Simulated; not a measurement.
# 12 HCl in a periodic box: molecular dynamics, part 2 of 3

The plan is to see how the packed molecules move, order and perhaps react. The start is relaxed first. Runs: 300 steps of 0.75 fs under a Langevin thermostat at 350 K; 400 steps of 0.75 fs at constant energy, with velocities drawn for 350 K. The molecules were packed at random to 0.913 g/cm³.

DFT PBE, plane waves, PAW, scalar-relativistic, no spin polarisation. The steps go on from the part before.

### 4 Run 1

300 steps of 0.75 fs under a Langevin thermostat at 350 K, from the relaxed start. H is given a mass of 2.014 u.

File input.yaml:

```yaml
accuracy: low
crystal:
  lattice:
    - [9.266127, 0.0, 0.0]
    - [0.0, 9.266127, 0.0]
    - [0.0, 0.0, 9.266127]
  atoms:
    - { symbol: Cl, position: [-0.05682497, 0.69146838, 0.09449084] }
    - { symbol: H, position: [0.0094132, 0.63722091, -0.01838065] }
    - { symbol: Cl, position: [0.1300893, 0.61949859, 0.76706032] }
    - { symbol: H, position: [0.08170162, 0.50492723, 0.69845746] }
    - { symbol: Cl, position: [0.4773166, 0.55464273, 0.04578353] }
    - { symbol: H, position: [0.52738651, 0.42355112, 0.04539025] }
    - { symbol: Cl, position: [0.4545172, 0.97926902, 0.53855146] }
    - { symbol: H, position: [0.41627449, 0.85606586, 0.48078233] }
    - { symbol: Cl, position: [0.11998585, 0.29145136, 0.08805839] }
    - { symbol: H, position: [0.06166133, 0.1808388, 0.02376786] }
    - { symbol: Cl, position: [0.59182783, 0.15968054, 1.070556] }
    - { symbol: H, position: [0.70182489, 0.1053748, 1.00001863] }
    - { symbol: Cl, position: [0.8718727, 0.92353232, 0.45143667] }
    - { symbol: H, position: [1.00988763, 0.90340929, 0.44204205] }
    - { symbol: Cl, position: [0.71798129, 0.58597312, 0.57829776] }
    - { symbol: H, position: [0.78632681, 0.70550011, 0.54657035] }
    - { symbol: Cl, position: [0.28942287, 0.89910984, 0.11231259] }
    - { symbol: H, position: [0.39559258, 0.9882457, 0.08773566] }
    - { symbol: Cl, position: [0.32308466, 0.61532613, 0.40970243] }
    - { symbol: H, position: [0.3751724, 0.59253121, 0.28090977] }
    - { symbol: Cl, position: [0.90632451, 1.0109713, 0.89879068] }
    - { symbol: H, position: [0.92357145, 0.89560578, 0.98153815] }
    - { symbol: Cl, position: [1.00684964, 0.33388937, 0.54172627] }
    - { symbol: H, position: [0.89360512, 0.41916658, 0.526519] }
basis:
  ecutwfc: 420.0
kpoints:
  mp_grid: { grid: [1, 1, 1] }
hamiltonian:
  xc: pbe
scf:
  occupations: { method: fermi_dirac, width: 0.02 }
  lower_state_search: "off"
md:
  timestep: 0.75
  n_steps: 300
  ensemble: nvt_langevin
  temperature: 350.0
  initial_velocities: maxwell_boltzmann
  seed: 801011
  friction: 0.02
  masses: [{ species: H, mass: 2.014 }]
```

Launch:

```console
dft run input.yaml --threads 1 --pin off --max-ram 3072MiB --backend cpu --events-out ev --progress --plain --runs-dir out
```

Output, shortened:

```text
Warning: md: disabling space-group detection — thermal motion breaks the input geometry's symmetry, so no spatial operation reduces the k-mesh or symmetrises the density; time reversal is kept, so that k and −k are solved as one point where they differ and the mesh holds both, and exact [...]
Warning: RAYON_NUM_THREADS=1 ignored (pool sized by the plan → 1); use --threads N
[...]
Pseudopotentials: kind: paw
Pseudopotential: Cl, paw, valence charge 7, recommended cutoff 420 eV (normal), Cl.paw
Pseudopotential: H, paw, valence charge 1, recommended cutoff 420 eV (normal), H.paw
[...]
md step     3: t =     2.25 fs  T =   316.1 K  F+E_penalty+E_count = -13156.06833309 eV  E_kin = 0.980517 eV  (6 SCF iters)
[...]
md step     6: t =     4.50 fs  T =   322.5 K  F+E_penalty+E_count = -13156.00749982 eV  E_kin = 1.000497 eV  (5 SCF iters)
[...]
md step     9: t =     6.75 fs  T =   318.7 K  F+E_penalty+E_count = -13156.05601177 eV  E_kin = 0.988775 eV  (5 SCF iters)
[...]
md step    11: t =     8.25 fs  T =   319.3 K  F+E_penalty+E_count = -13156.07506318 eV  E_kin = 0.990670 eV  (5 SCF iters)
md step    12: t =     9.00 fs  T =   313.8 K  F+E_penalty+E_count = -13156.06067224 eV  E_kin = 0.973330 eV  (5 SCF iters)
```

### 5 The log goes on: dynamics from the start

Output, continued, shortened:

```text
md step    13: t =     9.75 fs  T =   312.9 K  F+E_penalty+E_count = -13156.02871510 eV  E_kin = 0.970667 eV  (5 SCF iters)
[...]
md step    28: t =    21.00 fs  T =   222.2 K  F+E_penalty+E_count = -13155.75406477 eV  E_kin = 0.689369 eV  (5 SCF iters)
[...]
md step    43: t =    32.25 fs  T =   250.7 K  F+E_penalty+E_count = -13155.69753502 eV  E_kin = 0.777610 eV  (5 SCF iters)
[...]
  atom   3  Cl     0.56194491     1.16355323     1.49246643
  atom   4  H     -0.53385971    -1.16075101    -1.44524841
  atom   5  Cl     0.69685413     0.65278168     0.14932618
  atom   6  H     -0.41880934    -0.96155538    -0.06650674
  atom   7  Cl    -0.43026687    -0.84434952    -0.34795813
  atom   8  H      0.38497476     0.85641591     0.38964309
[...]
--- MD trajectory: 300 steps, t = 0.0 → 225.0 fs ---
  final state: T = 385.7 K   F+E_penalty+E_count = -13155.42046656 eV   E_kin = 1.196509 eV
```

Wall time 16 min (1 thread of Arm Neoverse V1, shared host); peak memory 0.59 GiB.

### 6 What the atoms did

One step in 22; energies are changes from step 0; msd is the mean square displacement from the start, the centre of mass held:

```
time (fs)  T (K)  potential energy change (meV/atom)  msd H (Å²)  msd Cl (Å²)
      0.0    335                                 0.0       0.000        0.000
     16.5    327                                 8.0       0.046        0.007
     33.0    268                                18.0       0.095        0.023
     49.5    304                                16.4       0.097        0.041
     66.0    295                                19.8       0.153        0.061
     82.5    295                                25.2       0.198        0.077
     99.0    289                                24.2       0.232        0.091
    115.5    287                                28.4       0.267        0.104
    132.0    296                                29.4       0.268        0.130
    148.5    326                                26.4       0.281        0.163
    165.0    343                                24.2       0.365        0.195
    181.5    343                                17.8       0.415        0.223
    198.0    435                                23.3       0.426        0.250
    214.5    308                                33.9       0.495        0.277
    225.0    386                                29.8       0.495        0.299
```

time (fs), T (K) and a bar:
```
      0.0        335 ###########
      9.8        313 ########
     19.5        257 #
     29.2        250 
     39.0        270 ###
     48.8        304 #######
     58.5        296 ######
     68.2        281 ####
     78.0        287 #####
     87.8        261 #
     97.5        322 ##########
    107.2        309 ########
    117.8        357 ##############
    127.5        366 ################
    137.2        367 ################
    147.0        347 #############
    156.8        329 ###########
    166.5        273 ###
    176.2        275 ###
    186.0        367 ################
    195.8        473 ##############################
    205.5        333 ###########
    215.2        326 ##########
    225.0        386 ##################
```

Pair distribution over the second half of the run:

```
r (Å)  g Cl–Cl  g Cl–H  g H–H
 0.68     0.00    0.00   0.00
 0.84     0.00    0.00   0.00
 1.00     0.00    0.00   0.00
 1.16     0.00    2.88   0.00
 1.32     0.00   15.82   0.00
 1.48     0.00    0.72   0.00
 1.64     0.00    0.00   0.00
 1.80     0.00    0.00   0.00
 1.96     0.00    0.01   0.00
 2.12     0.00    0.32   0.00
 2.28     0.00    1.32   0.17
 2.44     0.00    1.01   0.40
 2.60     0.00    0.81   0.99
 2.76     0.00    0.59   1.70
 2.92     0.00    0.49   1.78
 3.08     0.00    0.71   1.26
 3.24     0.48    0.85   0.94
 3.40     0.85    1.07   0.84
 3.56     2.10    0.90   0.46
 3.72     2.69    0.86   0.71
 3.88     2.22    0.77   0.80
 4.04     2.01    0.90   0.96
 4.20     2.09    1.08   1.32
 4.36     1.14    1.01   1.75
 4.52     0.83    1.18   1.71
```

First peaks of g(r) (not always the tallest), and, where a minimum follows, the mean number of second-named atoms round a first-named one up to the next minimum:

```
 pair  peak (Å)  height  minimum (Å)  neighbours
Cl–Cl      3.72     2.7            -           -
 Cl–H      1.32    15.8         1.64         1.0
  H–H      2.92     1.8         3.56         2.0
```

### 7 Snapshots as a file

Positions (Å) and forces (eV/Å):

```xyz
24
Lattice="9.266 0.000 0.000 0.000 9.266 0.000 0.000 0.000 9.266" Properties=species:S:1:pos:R:3:forces:R:3 pbc="T T T" time_fs=56.2 T=277 dE=0.4232
Cl   -0.570    6.467    0.778   -0.433    0.287    0.629
H    -0.039    5.950   -0.286    0.328   -0.167   -0.455
Cl    1.198    5.753    7.295   -0.245   -0.378   -0.442
H     0.558    4.823    6.551    0.440    0.399    0.297
Cl    4.463    5.499    0.465   -0.065   -0.943    0.070
H     4.366    4.178    0.447    0.136    0.803   -0.035
Cl    4.265    8.962    5.205   -0.083   -0.240   -0.275
H     3.887    8.043    4.352    0.057    0.196    0.290
Cl    1.194    2.842    0.687   -0.719   -0.327   -0.494
H     0.218    2.338   -0.061    0.741    0.246    0.525
Cl    5.306    1.245    9.830    0.422    0.073   -0.126
H     6.372    0.749    9.208   -0.340    0.132    0.138
Cl    8.052    8.630    4.183   -2.000    0.322    0.475
H     9.232    8.410    3.900    1.992   -0.390   -0.470
Cl    6.652    5.357    5.247    0.073    0.596   -0.069
H     7.277    6.511    5.034   -0.233   -0.510    0.016
Cl    2.594    8.367    0.984   -0.571   -0.677    0.278
H     3.189    9.421    0.600    0.432    0.614   -0.254
Cl    2.767    5.682    3.729    0.598    0.024   -0.572
H     3.602    5.615    2.688   -0.549    0.051    0.489
Cl    8.191    9.384    8.159   -0.026    0.260   -0.163
H     8.550    8.422    8.974    0.001   -0.249    0.170
Cl    9.417    3.363    5.131   -0.019   -0.251   -0.049
H     8.213    3.850    4.947    0.062    0.131    0.028
24
Lattice="9.266 0.000 0.000 0.000 9.266 0.000 0.000 0.000 9.266" Properties=species:S:1:pos:R:3:forces:R:3 pbc="T T T" time_fs=112.5 T=338 dE=0.5975
Cl   -0.634    6.485    0.954   -0.933    0.415    1.579
H    -0.115    6.293   -0.165    0.786   -0.430   -1.566
Cl    1.282    5.886    7.317    0.306    0.557    0.239
H     1.030    4.898    6.531   -0.239   -0.497   -0.325
Cl    4.372    5.560    0.582    0.185    1.526    0.469
H     4.389    4.429    0.072    0.013   -1.653   -0.653
Cl    4.393    8.812    5.188    0.003   -0.167   -0.058
H     4.295    7.581    4.770   -0.076    0.182    0.068
Cl    1.143    2.905    0.697    0.912    1.110    0.987
H     0.484    2.112    0.005   -0.908   -1.169   -0.978
Cl    5.096    1.224    9.926    0.307   -0.399   -0.442
H     5.738    0.500    9.026   -0.214    0.465    0.388
Cl    7.962    8.808    4.242   -0.523    0.063    0.164
H     9.127    8.617    3.760    0.551   -0.123   -0.209
Cl    6.497    5.606    5.152    0.149    0.119   -0.002
H     7.196    6.694    4.906   -0.090   -0.164    0.018
Cl    2.356    8.234    0.892    0.466    0.443   -0.025
H     3.479    8.940    0.785   -0.593   -0.223    0.064
Cl    2.634    5.716    3.605   -0.543   -0.153    1.604
H     3.061    5.871    2.438    0.493    0.123   -1.393
Cl    8.208    9.514    7.972   -0.052    0.825   -0.811
H     8.142    8.650    8.889    0.059   -0.871    0.909
Cl    9.378    3.344    5.133   -0.506    0.249    0.189
H     8.259    4.023    5.354    0.447   -0.228   -0.214
24
Lattice="9.266 0.000 0.000 0.000 9.266 0.000 0.000 0.000 9.266" Properties=species:S:1:pos:R:3:forces:R:3 pbc="T T T" time_fs=168.8 T=304 dE=0.6390
Cl   -0.621    6.569    0.926   -0.226   -0.007    0.028
H     0.087    6.091   -0.058    0.068   -0.030   -0.116
Cl    1.404    5.962    7.316    0.193    0.328    0.196
H     0.995    4.821    6.857   -0.235   -0.262   -0.238
Cl    4.293    5.681    0.526   -0.357   -1.359   -0.388
H     3.816    4.492    0.127    0.485    1.103    0.372
Cl    4.342    8.627    5.232    0.076    0.382    0.112
H     3.780    7.515    4.920   -0.137   -0.291   -0.134
Cl    1.076    3.077    0.816    0.011   -0.547   -0.211
H     1.020    1.864    0.315   -0.004    0.477    0.201
Cl    4.863    1.298    9.952    0.278   -0.068   -0.257
H     5.579    0.701    9.026   -0.177    0.155    0.296
Cl    8.168    8.834    4.286    1.499   -1.117   -0.806
H     9.235    8.143    3.759   -1.425    0.985    0.696
Cl    6.382    5.661    4.984    0.139   -0.129   -0.031
H     7.077    6.750    4.808   -0.049    0.101   -0.009
Cl    2.203    8.260    0.855    0.775    1.379    0.200
H     3.167    9.230    0.973   -0.824   -1.052   -0.233
Cl    2.284    5.745    3.658   -0.316   -0.061    1.340
H     2.512    5.796    2.422    0.387    0.140   -1.240
Cl    8.068    9.602    7.869   -0.155    0.387   -0.148
H     8.510    8.601    8.540    0.067   -0.386    0.308
Cl    9.271    3.379    5.413    1.070   -1.162    0.592
H     8.411    4.143    4.921   -1.144    1.036   -0.532
24
Lattice="9.266 0.000 0.000 0.000 9.266 0.000 0.000 0.000 9.266" Properties=species:S:1:pos:R:3:forces:R:3 pbc="T T T" time_fs=225.0 T=386 dE=0.7155
Cl   -0.773    6.548    0.707   -0.874    0.530    0.702
H    -0.053    5.742    0.048    0.604   -0.553   -0.616
Cl    1.466    5.952    7.228    0.562    1.164    1.492
H     1.163    5.283    6.226   -0.534   -1.161   -1.445
Cl    4.092    5.786    0.289    0.697    0.653    0.149
H     3.559    4.644    0.245   -0.419   -0.962   -0.067
Cl    4.126    8.785    5.370   -0.430   -0.844   -0.348
H     3.550    7.662    4.945    0.385    0.856    0.390
Cl    1.153    2.978    1.077    0.060    0.303    0.198
H     0.855    1.903    0.446   -0.064   -0.292   -0.218
Cl    4.768    1.448    9.996    0.846   -0.441   -0.946
H     5.648    1.024    9.071   -0.682    0.426    0.850
Cl    8.608    8.723    4.336   -0.012   -0.173   -0.159
H     9.245    8.189    3.340    0.001    0.051    0.109
Cl    6.413    5.592    5.011   -0.273   -0.365    0.132
H     7.146    6.555    4.583    0.273    0.484   -0.108
Cl    2.049    8.295    0.738   -0.388    0.155    0.080
H     3.096    8.787    0.178    0.273    0.248   -0.035
Cl    1.851    5.823    3.439    0.550    0.141   -0.223
H     2.900    6.160    2.722   -0.417   -0.130    0.122
Cl    8.093    9.535    7.936   -0.121    0.225    0.030
H     8.262    8.571    8.791    0.051   -0.184   -0.034
Cl    9.233    3.438    5.287    0.641   -0.609   -0.019
H     8.230    4.229    5.291   -0.731    0.477   -0.036
```

On run 1: Against a set 350 K the second half averages 342 K with a spread of 44 K (in equilibrium 24 atoms would scatter by about 58 K, over a far longer run). Over the second half H atoms stand 0.6 Å (root mean square) from where they began, and the farthest move is 1.3 Å.

(Part 2 of 3 ends here.)
